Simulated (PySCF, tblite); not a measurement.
**C₇H₈BrF₃N₂, a complex of two parts: infrared bands, NMR shifts, interaction energy, core binding energies and electronic excitations**

Wanted: the infrared bands, NMR shifts, interaction energy, core binding energies and electronic excitations for `FC(F)=C(F)Br` with `CN1[C]N(C)C=C1`.

Programs: tblite 0.8.0 and PySCF 2.14.0. All values are calculated, for the isolated system unless a continuum is named. Atoms count from 0, parts from 1.

## Step 1: The system as given

21 atoms, charge 0, multiplicity 1; geometry: rigid parts in contact. Parts: 1 = atoms 0–5, `FC(F)=C(F)Br`, charge 0; 2 = atoms 6–20, `CN1[C]N(C)C=C1`, charge 0.

## Step 2: Search for minima with GFN2-xTB

The job: settings as JSON, then the geometry in Å.

```
{"job": {"kind": "dock", "xc": "GFN2-xTB", "basis": "xTB"}, "charge": 0, "multiplicity": 1, "parts": [{"atoms": "0-5", "charge": 0, "multiplicity": 1}, {"atoms": "6-20", "charge": 0, "multiplicity": 1}]}
F     -1.282186     0.200744     1.193254
C     -0.689493     0.167045     0.015031
F     -1.526265     0.466611    -0.961752
C      0.596030    -0.131463    -0.152843
F      1.154337    -0.153728    -1.357595
Br     1.747577    -0.549210     1.263904
C     -5.217166     0.669015     0.915111
N     -4.336220     1.623777     0.308959
C     -3.897044     2.768432     0.927390
C     -3.097036     3.399547     0.038327
N     -3.078229     2.617300    -1.090011
C     -2.332877     2.931615    -2.273413
C     -3.841761     1.504662    -0.948988
H     -4.784574     0.272082     1.837405
H     -5.370139    -0.145738     0.209935
H     -6.182404     1.125398     1.151106
H     -4.182358     3.032233     1.925957
H     -2.553182     4.319648     0.113044
H     -2.540698     2.166678    -3.018981
H     -1.259603     2.946057    -2.064496
H     -2.624925     3.908276    -2.667505
```

Method: GFN2-xTB search for minima from random contacts, gas phase.

Launch:

```sh
> OMP_NUM_THREADS=1 python cluster_run.py task.json out
```

One launch serves the whole session: the jobs run in the order shown.

**Question.** The jobs that follow are: GFN2-xTB harmonic vibrations, gas phase; GIAO PBE0/pcSseg-1 NMR shielding, non-relativistic, gas phase; PBE0-D3(BJ)/def2-SVP interaction energy, counterpoise and uncorrected, gas phase; delta-SCF UKS SCAN, pcX-2 on the ionised atom, pcseg-1 elsewhere, spin-free X2C; TDDFT wB97X-D/def2-SVP, vertical, gas phase, core orbitals frozen in the response; revPBE-D3(BJ)/def2-SVP interaction energy, counterpoise and uncorrected, gas phase; GIAO PBE/def2-SVP NMR shielding, non-relativistic, gas phase. Predict: binding energy (GFN2-xTB); strongest infrared band (GFN2-xTB); $^{13}$C shifts against TMS (PBE0/pcSseg-1); $^{1}$H shifts against TMS (PBE0/pcSseg-1); $^{19}$F shifts against CFCl3 (PBE0/pcSseg-1); $^{79}$Br shifts against HBr (PBE0/pcSseg-1); $^{15}$N shifts against NH3 (PBE0/pcSseg-1); largest proton shift on binding; interaction energy, counterpoise (PBE0-D3(BJ)/def2-SVP); superposition error; binding energy (with deformation); ΔG of binding, 298 K, 1 atm (xTB thermal terms); C1s binding energies (3 of 7 atoms); lowest singlet (wB97X-D/def2-SVP); lowest triplet. Thermal terms come from harmonic xTB runs on each species.

**Answer**, as computed:

| quantity | value |
| --- | --- |
| binding energy (GFN2-xTB) | -34.58 kcal/mol |
| strongest infrared band (GFN2-xTB) | 999 cm⁻¹ |
| $^{13}$C shifts against TMS (PBE0/pcSseg-1) | 167.3, 148.7, 133.2, 128.1, 124.9, 40.2, 37.9 ppm |
| $^{1}$H shifts against TMS (PBE0/pcSseg-1) | 6.71, 6.60, 5.30, 4.81, 4.04, 3.88, 3.29, 3.27 ppm |
| $^{19}$F shifts against CFCl3 (PBE0/pcSseg-1) | -114.8, -125.5, -143.2 ppm |
| $^{79}$Br shifts against HBr (PBE0/pcSseg-1) | 451 ppm |
| $^{15}$N shifts against NH3 (PBE0/pcSseg-1) | 181.5, 179.9 ppm |
| largest proton shift on binding | H13, +1.61 ppm |
| interaction energy, counterpoise (PBE0-D3(BJ)/def2-SVP) | -74.36 kcal/mol |
| superposition error | 8.11 kcal/mol |
| binding energy (with deformation) | -11.28 kcal/mol |
| ΔG of binding, 298 K, 1 atm (xTB thermal terms) | +4.3 kcal/mol |
| C1s binding energies (3 of 7 atoms) | C1 295.45, C11 292.50, C12 292.49 eV |
| lowest singlet (wB97X-D/def2-SVP) | 3.25 eV (381 nm), f = 0.206 |
| lowest triplet | 1.85 eV |
| range of the shift of F4 | -143.2 to -109.3 ppm |
| range of the interaction energy over the runs | -74.36 to -60.73 kcal/mol |

**Reading.** New bonds formed on relaxing, so the results belong to the rearranged structure. In the lowest of the minima found, the leading contact, judged by the atoms' radii, is C1···C12 (bond, 1.50 Å). Further contacts: H18···F2 (weak hydrogen bond, 2.22 Å), H13···Br5 (weak hydrogen bond, 2.79 Å). No mode is imaginary at GFN2-xTB; the softest lies at 36 cm⁻¹. C3 stands next to heavy halogen, whose spin-orbit shielding this run leaves out, so the computed shift lies too far downfield, most of all for carbon beside Br or I. At PBE0/pcSseg-1: Shielding is most anisotropic at Br5 (span 1328 ppm, paramagnetic term -957 ppm). On binding (GIAO PBE0/pcSseg-1 NMR shielding, non-relativistic, gas phase), H13 moves most among the protons, 1.61 ppm downfield. With harmonic xTB thermal terms the free energy of binding in the gas phase is about +4.3 kcal/mol; soft modes make that rough. The geometry is that of tight binding, not a minimum at this level, so the binding values are rough. C1 (carbon bonded to 2 C, 2 F) binds its C1s electron 2.95 eV more tightly than C12 (carbon bonded to C, 2 N). Only 3 of the 7 C atoms are covered by sound results. The interaction energy runs from -74.36 (PBE0-D3(BJ)/def2-SVP) to -60.73 kcal/mol (revPBE-D3(BJ)/def2-SVP). Spin-orbit coupling is left out, which matters for shieldings and couplings at and beside the heavy atoms.

Cost (inputs of 21 atoms), wall time on one thread of Intel Xeon at 2.5 GHz: TDDFT wB97X-D/def2-SVP in PySCF, 4.7 min; PBE0/pcSseg-1 NMR shielding in PySCF, 5.7 min; PBE/def2-SVP NMR shielding in PySCF, 14 min. The times give a sense of scale, and aren't a controlled comparison. The hosts were shared with other jobs.
